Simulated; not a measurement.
# CH3GaSe: inputs that go wrong

Aim: try 3 inputs for CH3GaSe as typed, read how each ends, and find what has to change.

Method: the settings change from run to run; program: unnamed code, Gaussian basis.

## (1) The relaxed structure

An earlier PBE0-D4 in a triple-zeta def2 set relaxation fixed the geometry.

SMILES `[CH2]1[GaH][Se]1`, 6 atoms, charge 0, spin multiplicity 1.

Atoms are counted from 1 here; the program's logs count them from 0.

Bond lengths: C1–Ga2 1.932 Å, C1–Se3 2.044 Å, C1–H4 1.085 Å, C1–H5 1.085 Å, Ga2–Se3 2.284 Å, Ga2–H6 1.533 Å. Angles: Ga2–C1–Se3 70.0°, Ga2–C1–H4 120.7°, Ga2–C1–H5 120.7°, Se3–C1–H4 111.7°, Se3–C1–H5 111.7°, H4–C1–H5 113.1°, C1–Ga2–Se3 57.3°, C1–Ga2–H6 158.5°, Se3–Ga2–H6 144.2°, C1–Se3–Ga2 52.7°.

## (2) Attempt 1

The input, in.yaml:

```yaml
crystal:
  periodic: [false, false, false]
  atoms:
    - {symbol: C, position_ang: [-0.101649, -0.241007, -0.785148]}
    - {symbol: Ga, position_ang: [0.115590, 0.649561, 0.915910]}
    - {symbol: Se, position_ang: [0.106250, -1.624626, 0.705477]}
    - {symbol: H, position_ang: [-1.076405, -0.302177, -1.257298]}
    - {symbol: H, position_ang: [0.718143, -0.287634, -1.494081]}
    - {symbol: H, position_ang: [0.238062, 1.805883, 1.915141]}
basis:
  gaussian: {orbitals: aug-cc-pVTZ, nuclear_model: gaussian}
magnetization: {spin_polarized: true, initial_magnetization: 1}
hamiltonian: {xc: {name: PBE0}, dispersion: d3bjatm}
scf: {lower_state_search: off}
output: {forces: true}
```

Started as:

```console
$ dft run in.yaml --threads 2 --pin off --events-out ev --progress --plain --max-ram 4352MiB
```

Standard output:

```text
Error: a molecule whose nuclei and cores have a total charge of 74 cannot have a net charge of 0 together with 1 unpaired electrons
```

Run time: 0.05 s. Hardware: 2 threads of AMD EPYC 9B14, shared host.

What is wrong: Refused before any calculation. The number of unpaired electrons doesn't fit the electron count. To mend it, make charge and initial_magnetization agree: an even electron count takes an even number of unpaired electrons.

## (3) Attempt 2

The input, in.yaml:

```yaml
crystal:
  periodic: [true, true, true]
  atoms:
    - {symbol: C, position_ang: [-0.113846, -0.269928, -0.879366]}
    - {symbol: Ga, position_ang: [0.129461, 0.727508, 1.025819]}
    - {symbol: Se, position_ang: [0.119000, -1.819581, 0.790134]}
    - {symbol: H, position_ang: [-1.205574, -0.338438, -1.408174]}
    - {symbol: H, position_ang: [0.804320, -0.322150, -1.673371]}
    - {symbol: H, position_ang: [0.266629, 2.022589, 2.144958]}
basis:
  gaussian: {orbitals: def2-mTZVPP}
hamiltonian: {xc: {name: PBEsol}}
scf: {lower_state_search: light}
output: {forces: true}
```

Same command.

Standard output:

```text
Error: YAML parse error: error: line 2 column 3: crystal: missing field `lattice` (a structure is typed as `lattice` and `atoms`, a molecule's as `atoms` in Å alone, or read from a run's directory, `checkpoint`)
 --> <input>:2:3
  |
1 | crystal:
2 |   periodic: [true, true, true]
  |   ^ crystal: missing field `lattice` (a structure is typed as `lattice` and `atoms`, a molecule's as `atoms` in Å alone, or read from a run's directory, `checkpoint`)
3 |   atoms:
4 |     - {symbol: C, position_ang: [-0.113846, -0.269928, -0.879366]}
  |
```

Wall time 0.05 s (2 threads of AMD EPYC 9B14, shared host).

Diagnosis: Refused before any calculation. The molecule is marked periodic without a cell. Its coordinates are also moved off the relaxed structure. Cure: set periodic to false, or give a lattice.

## (4) Attempt 3

The input, in.yaml:

```yaml
crystal:
  periodic: [true, true, true]
  atoms:
    - {symbol: C, position_ang: [-0.101649, -0.241007, -0.785148]}
    - {symbol: Ga, position_ang: [0.115590, 0.649561, 0.915910]}
    - {symbol: Se, position_ang: [0.106250, -1.624626, 0.705477]}
    - {symbol: H, position_ang: [-1.076405, -0.302177, -1.257298]}
    - {symbol: H, position_ang: [0.718143, -0.287634, -1.494081]}
    - {symbol: H, position_ang: [0.238062, 1.805883, 1.915141]}
basis:
  gaussian: {orbitals: x2c-TZVPPall, fitting: {mean_field: def2-universal-jkfit}}
magnetization: {spin_polarized: true, initial_magnetization: 2}
hamiltonian: {xc: {name: B2GP-PLYP}}
output: {forces: true}
```

The command is unchanged.

Standard output:

```text
Error: YAML parse error: error: line 2 column 3: crystal: missing field `lattice` (a structure is typed as `lattice` and `atoms`, a molecule's as `atoms` in Å alone, or read from a run's directory, `checkpoint`)
 --> <input>:2:3
  |
1 | crystal:
2 |   periodic: [true, true, true]
  |   ^ crystal: missing field `lattice` (a structure is typed as `lattice` and `atoms`, a molecule's as `atoms` in Å alone, or read from a run's directory, `checkpoint`)
3 |   atoms:
4 |     - {symbol: C, position_ang: [-0.101649, -0.241007, -0.785148]}
  |
```

Run time: 0.05 s. Hardware: 2 threads of AMD EPYC 9B14, shared host.

**Diagnosis.** The program refused the input. The molecule is marked periodic without a cell. It also asks for charge 0 and multiplicity 3, another species or state than the molecule above. Fix: set periodic to false, or give a lattice, and set charge and spin to those of the species named.

## (5) Summary

| attempt | level | ended | cause | time |
| --- | --- | --- | --- | --- |
| 1 | PBE0/aug-cc-pVTZ | refused | the number of unpaired electrons doesn't fit the electron count | 0.05 s |
| 2 | PBEsol/def2-mTZVPP | refused | the molecule is marked periodic without a cell | 0.05 s |
| 3 | B2GP-PLYP/x2c-TZVPPall | refused | the molecule is marked periodic without a cell | 0.05 s |

**Reading.** 3 refused. A refusal costs next to no computing time.
